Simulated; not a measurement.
# Al2ZnO2 (element-swapped structure): how the settings move a single-point run, part 2 of 2

Aim: see which settings change the result for Al2ZnO2 (element-swapped structure), by how much, and at what cost.

Reference level DFT PBE, plane waves, PAW, scalar-relativistic, no spin polarisation. Earlier steps stand in the parts before.

## Step 5: Changed: mp_grid.grid [5, 5, 5], eigensolver.kind davidson

input.yaml reads:

```yaml
crystal:
  lattice:
    - [0.0, 2.831814, 0.0]
    - [2.452445, -1.415907, 0.0]
    - [-0.817475, 1.415907, -7.801649]
  atoms:
    - { symbol: Zn, position: [0.0, 0.0, 0.0] }
    - { symbol: O, position: [0.3894, 0.6521, 0.8733] }
    - { symbol: O, position: [0.6106, 0.3479, 0.1267] }
    - { symbol: Al, position: [0.7911, 0.22333, 0.64113] }
    - { symbol: Al, position: [0.2089, 0.77667, 0.35887] }
  symmetry: { tolerance: 0.0003 }
kpoints:
  mp_grid: { grid: [5, 5, 5], shift: [0, 0, 0] }
magnetization:
  spin_polarized: false
scf:
  occupations: { method: gaussian, width: 0.1886 }
  eigensolver: { kind: davidson }
hamiltonian:
  pseudopotentials: { kind: paw }
  xc: pbe
basis:
  ecutwfc: 420
output:
  forces: true
  stress: true
  eigenvalues: true
  write_density: true
  write_potential: true
  elf: true
  volumetric_format: npy
```

Command:

```bash
$ dft run input.yaml --threads 1 --pin off --max-ram 2560MiB --backend cpu --events-out ev --progress --plain --runs-dir out
```

The log of the run:

```text
Warning: RAYON_NUM_THREADS=1 ignored (pool sized by the plan → 1); use --threads N
Engine: dft, x86_64-unknown-linux-gnu
Pseudopotentials: kind: paw
Pseudopotential: Zn, paw, valence charge 12, recommended cutoff 420 eV (normal), Zn.paw
Pseudopotential: O, paw, valence charge 6, recommended cutoff 420 eV (normal), O.paw
Pseudopotential: Al, paw, valence charge 3, recommended cutoff 420 eV (normal), Al.paw
Functional definition: PBE
  parameter kappa = 0.804
  parameter beta = 0.06672455060314922
  exchange = pbe_x(kappa = kappa, mu = beta*pi^2/3)
  correlation = pbe_c(beta = beta)
Crystal: 5 atoms, lattice volume = 54.181 Å³
Basis set: ecut = 420 eV, 1053 PW (Γ), exchange–correlation on 40×40×108 points (8 copies of the dense FFT grid, shifted against one another)
Bands: 20, of which v1, the nominal top of the filled ones, is band 15 counted from 1 (14 counted from 0)
Symmetry: 4 space group operations
Space group: C2/m (ITA 12), of the structure as read, at distance tolerance 1.1e-3 Å
k-points: 39 of 125
Non-local potential: Zn, projectors of the file, l = 0: 2, l = 1: 2, l = 2: 3, l = 3: 1
Non-local potential: O, projectors of the file, l = 0: 2, l = 1: 2, l = 2: 1
Non-local potential: Al, projectors of the file, l = 0: 2, l = 1: 2, l = 2: 1
PAW form: soft (Blöchl's): semilocal exchange-correlation on the pseudo side does not see the compensation charge
PAW one-centre angular grid: Zn, 590 points (default); XC on 64 Gauss nodes
PAW one-centre angular grid: O, 110 points (default); XC on 64 Gauss nodes
PAW one-centre angular grid: Al, 110 points (default); XC on 64 Gauss nodes
Initial density: superposition of atomic densities (neutral atoms: chi_scale 0, normalization atom), corrected by the library's trained network
Initial wavefunctions: pseudopotential atomic-orbital guess
Functional: x = pbe(κ = 0.804, μ = 0.2195149727645171), c = pbe(β = 0.06672455060314922)
SCF iter   1: F=—  HF=-5526.997004 eV  |F-HF|=—  |Δ(HF+E_count)|=         —  Δρ=1.65e-2  dr2=4.61e-1  ethr=1.77e-3  ⟨swp⟩=9.7  Hψ=3956  notcnv=0
preconditioner: auto → none  [metal: Δε(μ)=0.084 eV  Ē_g=11.437 eV  σ=0.189 eV  W_gap=0.24  n_scr=6 (ndim 8)  ℏωp=27.6 eV  f_vac=0.000  D(μ)=1.21/eV (n_scr^D=4)  sad-step TF]
SCF iter   2: F=—  HF=-5526.979697 eV  |F-HF|=—  |Δ(HF+E_count)|=   1.73e-2  Δρ=1.21e-2  dr2=3.30e-1  ethr=1.54e-3  ⟨swp⟩=2.0  Hψ=1443  notcnv=0
iter 3 solved again at ethr=7.24e-5 eV; its pass at ethr=1.10e-3 eV (dr2=2.17e-2 eV) is discarded
SCF iter   3: F=—  HF=-5526.940434 eV  |F-HF|=—  |Δ(HF+E_count)|=   3.93e-2  Δρ=4.94e-3  dr2=2.17e-2  ethr=7.24e-5  ⟨swp⟩=2.8  Hψ=3042  notcnv=0  defer=2
SCF iter   4: F=—  HF=-5526.936224 eV  |F-HF|=—  |Δ(HF+E_count)|=   4.21e-3  Δρ=1.71e-3  dr2=9.40e-4  ethr=7.24e-5  ⟨swp⟩=3.0  Hψ=1500  notcnv=0  defer=1
SCF iter   5: F=—  HF=-5526.936531 eV  |F-HF|=—  |Δ(HF+E_count)|=   3.07e-4  Δρ=6.58e-4  dr2=5.68e-4  ethr=3.13e-6  ⟨swp⟩=3.9  Hψ=1978  notcnv=0
SCF iter   6: F=—  HF=-5526.936432 eV  |F-HF|=—  |Δ(HF+E_count)|=   9.87e-5  Δρ=1.87e-4  dr2=1.79e-5  ethr=1.89e-6  ⟨swp⟩=2.1  Hψ=1383  notcnv=0
SCF iter   7: F=—  HF=-5526.936419 eV  |F-HF|=—  |Δ(HF+E_count)|=   1.34e-5  Δρ=5.09e-5  dr2=1.37e-6  ethr=5.97e-8  ⟨swp⟩=4.0  Hψ=2022  notcnv=0
SCF iter   8: F=—  HF=-5526.936418 eV  |F-HF|=—  |Δ(HF+E_count)|=   1.54e-7  Δρ=1.83e-5  dr2=1.91e-7  ethr=4.58e-9  ⟨swp⟩=3.1  Hψ=1595  notcnv=0
SCF iter   9: F=-5526.936418 eV  HF=-5526.936418 eV  |F-HF|=2.01e-9  |Δ(HF+E_count)|=   4.60e-8  Δρ=2.66e-6  dr2=3.13e-9  ethr=6.38e-10  ⟨swp⟩=3.0  Hψ=1725  notcnv=0
SCF 1 converged in 9 iterations: F = -5526.936418 eV  dr2 = 3.13e-9
  Residual-converged pass: ⟨swp⟩=6.0  Hψ=3355  notcnv=0  max |occ|·‖R‖ = 1.0e-8 eV (tolerance 1.0e-8 eV)  dr2=2.69e-9  dr2_onsite=9.23e-10  max |Δocc| = 1.9e-7
SCF converged after 9 iterations
Free energy (F): -5526.936418 eV
Harris-Foulkes:  -5526.936418 eV  (|F-HF|=2.01e-9)
Internal energy: -5526.907589 eV  (E = F + TS)
E sigma→0 (E₀):  -5526.922003 eV
Entropy (-TS):   -0.028830 eV (-5.766 meV/atom)
Fermi energy:    10.173926 eV
--- Per-component energies (eV) ---
  E_band       = 108.059609
  E_kinetic    = 535.365426
  E_local      = -4738.089011  (includes V_loc(G=0)·N_el)
  E_nonlocal   = 737.442583
  E_hartree    = 2177.810863
  E_xc         = -366.858945
  E_vxc        = -302.150042  (∫ρ·V_xc dr)
  E_paw        = -3081.743163  (= ΣΔE_a)
  E_vpaw       = -480.135127  (= ΣTr[D̂ρ^β])
  E_aug_tail   = 0.004501  (compensation charges beyond the density's cutoff)
  E_ewald      = -790.839843
  E_smearing   = -0.028830  (= −TS)
  E_closure    = 0.000000  (closes the sum)
  Σ components = -5526.936418   (vs F -5526.936418, Δ=0.00e0)
--- Forces (eV/Å), atoms counted from 1 ---
  atom   1  Zn     0.00000000     0.00000000     0.00000000
  atom   2  O     -0.41804144    -0.00000000     5.75994035
  atom   3  O      0.41804144     0.00000000    -5.75994035
  atom   4  Al    -0.12756247     0.00000000    -2.34802346
  atom   5  Al     0.12756247    -0.00000000     2.34802346
  max |Σ_I F_I| component: 8.88e-16 eV/Å
--- Stress (GPa, compression-positive) ---
       26.864589      -0.000000      -3.639783
       -0.000000      31.318299      -0.000000
       -3.639783      -0.000000      11.089798
  P = ⅓ Tr σ = 23.0909 GPa (230.909 kbar)
--- Band table (eV; the first three rows and the last of 39) ---
  k-point 0: bands = ["-10.2888", "-8.4934", "-0.6732", "2.6829", "3.1296", "3.1895", "3.3256", "4.9612", "5.0143", "6.3384", "7.9115", "8.2291", "9.2000", "9.7745", "10.1038", "11.4314", "16.3021", "18.0915", "21.2178", "21.2620"]
  k-point 1: bands = ["-10.2876", "-8.4968", "-0.5756", "1.9757", "3.1294", "3.3235", "4.0049", "4.9612", "5.0144", "6.3159", "7.9114", "8.2278", "8.6437", "9.7747", "10.1032", "12.0199", "16.0094", "18.0722", "21.1985", "21.2528"]
  k-point 2: bands = ["-10.2855", "-8.5024", "-0.3741", "1.3567", "3.1294", "3.3236", "4.8850", "4.9611", "5.0184", "6.2211", "7.8687", "7.9117", "8.2334", "9.7745", "10.1026", "12.8957", "15.4051", "18.0462", "21.1699", "21.2394"]
  k-point 38: bands = ["-9.0241", "-8.1566", "1.7948", "2.9552", "3.1408", "3.6079", "4.1317", "4.3263", "5.4799", "5.7916", "6.1280", "7.3511", "7.9002", "8.8971", "9.7842", "12.1695", "12.3056", "14.2369", "15.8856", "16.1628"]
```

It took 2.2 s on 1 thread of an x86-64 CPU, shared host; peak memory 0.36 GiB.

Changing the k-point mesh and solver moves the energy by -15.4 meV/atom, and the pressure goes from 21.8 to 23.1 GPa and the largest force goes from 5.74 to 5.78 eV/Å. Sampling errors of the energy have no fixed sign. Of the settings changed, the mesh is the one that moves energies this far. The variant is not converged in its settings.

## Step 6: Changing settings: xc_grid 4

input.yaml reads:

```yaml
crystal:
  lattice:
    - [0.0, 2.831814, 0.0]
    - [2.452445, -1.415907, 0.0]
    - [-0.817475, 1.415907, -7.801649]
  atoms:
    - { symbol: Zn, position: [0.0, 0.0, 0.0] }
    - { symbol: O, position: [0.3894, 0.6521, 0.8733] }
    - { symbol: O, position: [0.6106, 0.3479, 0.1267] }
    - { symbol: Al, position: [0.7911, 0.22333, 0.64113] }
    - { symbol: Al, position: [0.2089, 0.77667, 0.35887] }
  symmetry: { tolerance: 0.0003 }
kpoints:
  mp_grid: { grid: [7, 7, 7], shift: [0, 0, 0] }
magnetization:
  spin_polarized: false
scf:
  occupations: { method: gaussian, width: 0.1886 }
hamiltonian:
  pseudopotentials: { kind: paw }
  xc: pbe
basis:
  ecutwfc: 420
  xc_grid: 4
output:
  forces: true
  stress: true
  eigenvalues: true
  write_density: true
  write_potential: true
  elf: true
  volumetric_format: npy
```

Command:

```bash
$ dft run input.yaml --threads 1 --pin off --max-ram 2560MiB --backend cpu --events-out ev --progress --plain --runs-dir out
```

The log of the run:

```text
Warning: RAYON_NUM_THREADS=1 ignored (pool sized by the plan → 1); use --threads N
[... 10 set-up lines as earlier in the session ...]
Crystal: 5 atoms, lattice volume = 54.181 Å³
Basis set: ecut = 420 eV, 1053 PW (Γ), exchange–correlation on 80×80×216 points (64 copies of the dense FFT grid, shifted against one another)
Bands: 20, of which v1, the nominal top of the filled ones, is band 15 counted from 1 (14 counted from 0)
[... 2 set-up lines as earlier in the session ...]
k-points: 100 of 343
[... 10 set-up lines as earlier in the session ...]
SCF iter   1: F=—  HF=-5526.885660 eV  |F-HF|=—  |Δ(HF+E_count)|=         —  Δρ=1.23e-2  dr2=2.21e-1  ethr=1.77e-3  ⟨swp⟩=5.9  Hψ=10121  notcnv=0
preconditioner: auto → none  [metal: Δε(μ)=0.048 eV  Ē_g=11.375 eV  σ=0.189 eV  W_gap=0.14  n_scr=6 (ndim 8)  ℏωp=27.6 eV  f_vac=0.000  D(μ)=1.61/eV (n_scr^D=4)  sad-step TF]
SCF iter   2: F=—  HF=-5526.876994 eV  |F-HF|=—  |Δ(HF+E_count)|=   8.67e-3  Δρ=8.63e-3  dr2=1.45e-1  ethr=7.37e-4  ⟨swp⟩=1.0  Hψ=2800  notcnv=0
SCF iter   3: F=—  HF=-5526.862480 eV  |F-HF|=—  |Δ(HF+E_count)|=   1.45e-2  Δρ=3.95e-3  dr2=5.30e-3  ethr=4.84e-4  ⟨swp⟩=1.6  Hψ=2552  notcnv=0
SCF iter   4: F=—  HF=-5526.859506 eV  |F-HF|=—  |Δ(HF+E_count)|=   2.97e-3  Δρ=7.30e-4  dr2=2.51e-4  ethr=1.77e-5  ⟨swp⟩=2.0  Hψ=3407  notcnv=0
SCF iter   5: F=—  HF=-5526.859568 eV  |F-HF|=—  |Δ(HF+E_count)|=   6.16e-5  Δρ=3.03e-4  dr2=6.50e-5  ethr=8.37e-7  ⟨swp⟩=2.6  Hψ=3451  notcnv=0
SCF iter   6: F=—  HF=-5526.859565 eV  |F-HF|=—  |Δ(HF+E_count)|=   3.19e-6  Δρ=9.64e-5  dr2=1.97e-5  ethr=2.17e-7  ⟨swp⟩=2.8  Hψ=3423  notcnv=0
SCF iter   7: F=—  HF=-5526.859562 eV  |F-HF|=—  |Δ(HF+E_count)|=   2.49e-6  Δρ=1.95e-5  dr2=9.70e-7  ethr=6.57e-8  ⟨swp⟩=1.0  Hψ=1950  notcnv=0
SCF iter   8: F=-5526.859562 eV  HF=-5526.859562 eV  |F-HF|=1.03e-8  |Δ(HF+E_count)|=   1.25e-7  Δρ=2.72e-6  dr2=1.01e-8  ethr=3.33e-10  ⟨swp⟩=8.9  Hψ=13311  notcnv=0
SCF 1 converged in 8 iterations: F = -5526.859562 eV  dr2 = 1.01e-8
SCF converged after 8 iterations
Free energy (F): -5526.859562 eV
Harris-Foulkes:  -5526.859562 eV  (|F-HF|=1.03e-8)
Internal energy: -5526.825276 eV  (E = F + TS)
E sigma→0 (E₀):  -5526.842419 eV
Entropy (-TS):   -0.034286 eV (-6.857 meV/atom)
Fermi energy:    10.010079 eV
--- Per-component energies (eV) ---
  E_band       = 105.275266
  E_kinetic    = 535.566689
  E_local      = -4734.835658  (includes V_loc(G=0)·N_el)
  E_nonlocal   = 736.792666
  E_hartree    = 2174.896255
  E_xc         = -366.827593
  E_vxc        = -302.146472  (∫ρ·V_xc dr)
  E_paw        = -3081.582291  (= ΣΔE_a)
  E_vpaw       = -479.891646  (= ΣTr[D̂ρ^β])
  E_aug_tail   = 0.004498  (compensation charges beyond the density's cutoff)
  E_ewald      = -790.839843
  E_smearing   = -0.034286  (= −TS)
  E_closure    = 0.000000  (closes the sum)
  Σ components = -5526.859562   (vs F -5526.859562, Δ=0.00e0)
--- Forces (eV/Å), atoms counted from 1 ---
  atom   1  Zn     0.00000000     0.00000000     0.00000000
  atom   2  O     -0.42337862    -0.00000000     5.72207741
  atom   3  O      0.42337862     0.00000000    -5.72207741
  atom   4  Al    -0.13342083     0.00000000    -1.72282208
  atom   5  Al     0.13342083    -0.00000000     1.72282208
  max |Σ_I F_I| component: 0.00e0 eV/Å
--- Stress (GPa, compression-positive) ---
       26.479159      -0.000000      -3.575006
       -0.000000      31.741011      -0.000000
       -3.575006      -0.000000       7.200142
  P = ⅓ Tr σ = 21.8068 GPa (218.068 kbar)
--- Band table (eV; the first three rows and the last of 100) ---
  k-point 0: bands = ["-10.4244", "-8.6250", "-0.5626", "2.6169", "2.9834", "3.1778", "3.1925", "4.8099", "4.8652", "6.2204", "7.7761", "8.0923", "9.1528", "9.6328", "9.9638", "11.4130", "16.2274", "18.0291", "21.3704", "21.4111"]
  k-point 1: bands = ["-10.4238", "-8.6266", "-0.5075", "2.1625", "2.9832", "3.1756", "3.6973", "4.8099", "4.8652", "6.2140", "7.7759", "8.0918", "8.8339", "9.6328", "9.9633", "11.7459", "16.0765", "18.0169", "21.3576", "21.4048"]
  k-point 2: bands = ["-10.4224", "-8.6304", "-0.3619", "1.6074", "2.9832", "3.1756", "4.3846", "4.8099", "4.8658", "6.1895", "7.7762", "8.0870", "8.2294", "9.6329", "9.9630", "12.4016", "15.6864", "17.9929", "21.3308", "21.3919"]
  k-point 99: bands = ["-8.9996", "-8.2753", "1.9834", "2.5938", "3.3207", "3.5571", "4.1421", "4.4920", "5.3639", "5.5708", "5.7468", "6.8644", "8.1672", "8.8969", "9.4848", "10.8833", "13.2177", "14.4411", "14.5863", "16.9820"]
```

Wall time 4.2 s (1 thread of an x86-64 CPU, shared host); peak memory 0.46 GiB.

Changing the numerical grids leaves the energy as it was (0.0 meV/atom).

## Step 7: All runs together

What follows sums up all 2 parts.

| run | ending | energy change | pressure (GPa) | gap (eV) | force (eV/Å) | cycles | time |
| --- | --- | --- | --- | --- | --- | --- | --- |
| reference | converged | 0 | 21.8 | 0.00 | 5.74 | 8 | 3.2 s |
| 1: ecutwfc 600 eV | converged | -3.9 meV/atom | 21.8 | 0.00 | 5.74 | 8 | 6.1 s |
| 2: mp_grid.grid [9, 9, 9], xc revpbe, dispersion d3bj | converged | not comparable | 16.8 | 0.00 | 5.97 | 8 | 6.1 s |
| 3: mp_grid.grid [5, 5, 5], eigensolver.kind davidson | converged | -15.4 meV/atom | 23.1 | 0.00 | 5.78 | 9 | 2.2 s |
| 4: xc_grid 4 | converged | 0.0 meV/atom | 21.8 | 0.00 | 5.74 | 8 | 4.2 s |

Times don't compare one to one where runs were asked for different outputs or read a saved state (see the inputs); cycles may leave out searches for a lower state.

Residual by cycle in the longest SCF loop of each run; runs are numbered as in the table. The quantity is the density residual dr2, in eV.

| cycle | reference | run 1 | run 2 | run 3 | run 4 |
| --- | --- | --- | --- | --- | --- |
| 1 | 0.221 | 0.226 | 0.459 | 0.461 | 0.221 |
| 2 | 0.145 | 0.15 | 0.299 | 0.33 | 0.145 |
| 3 | 0.0053 | 0.00892 | 0.0153 | 0.0217 | 0.0053 |
| 4 | 2.5e-4 | 2.2e-4 | 9.2e-4 | 9.4e-4 | 2.5e-4 |
| 5 | 6.5e-5 | 5.6e-5 | 1.1e-4 | 5.7e-4 | 6.5e-5 |
| 6 | 1.9e-5 | 3.9e-5 | 9.0e-6 | 1.8e-5 | 2.0e-5 |
| 7 | 9.2e-7 | 3.2e-6 | 6.7e-7 | 1.4e-6 | 9.7e-7 |
| 8 | 1.0e-8 | 2.9e-8 | 6.2e-9 | 1.9e-7 | 1.0e-8 |
| 9 | - | - | - | 3.1e-9 | - |

Of the converged runs whose energies compare with the reference's, «mp_grid.grid [5, 5, 5], eigensolver.kind davidson» moves the energy most (-15.4 meV/atom) and «xc_grid 4» least (0.0 meV/atom). Semilocal functionals close small gaps, so the missing gap need not be the real solid's. The structure is not at rest: the sound run finds 22 GPa, so these are no properties of the relaxed crystal. 

The reference is no final answer either: its mesh is coarse for a cell with so small a gap or none; the structure is made up and not relaxed.
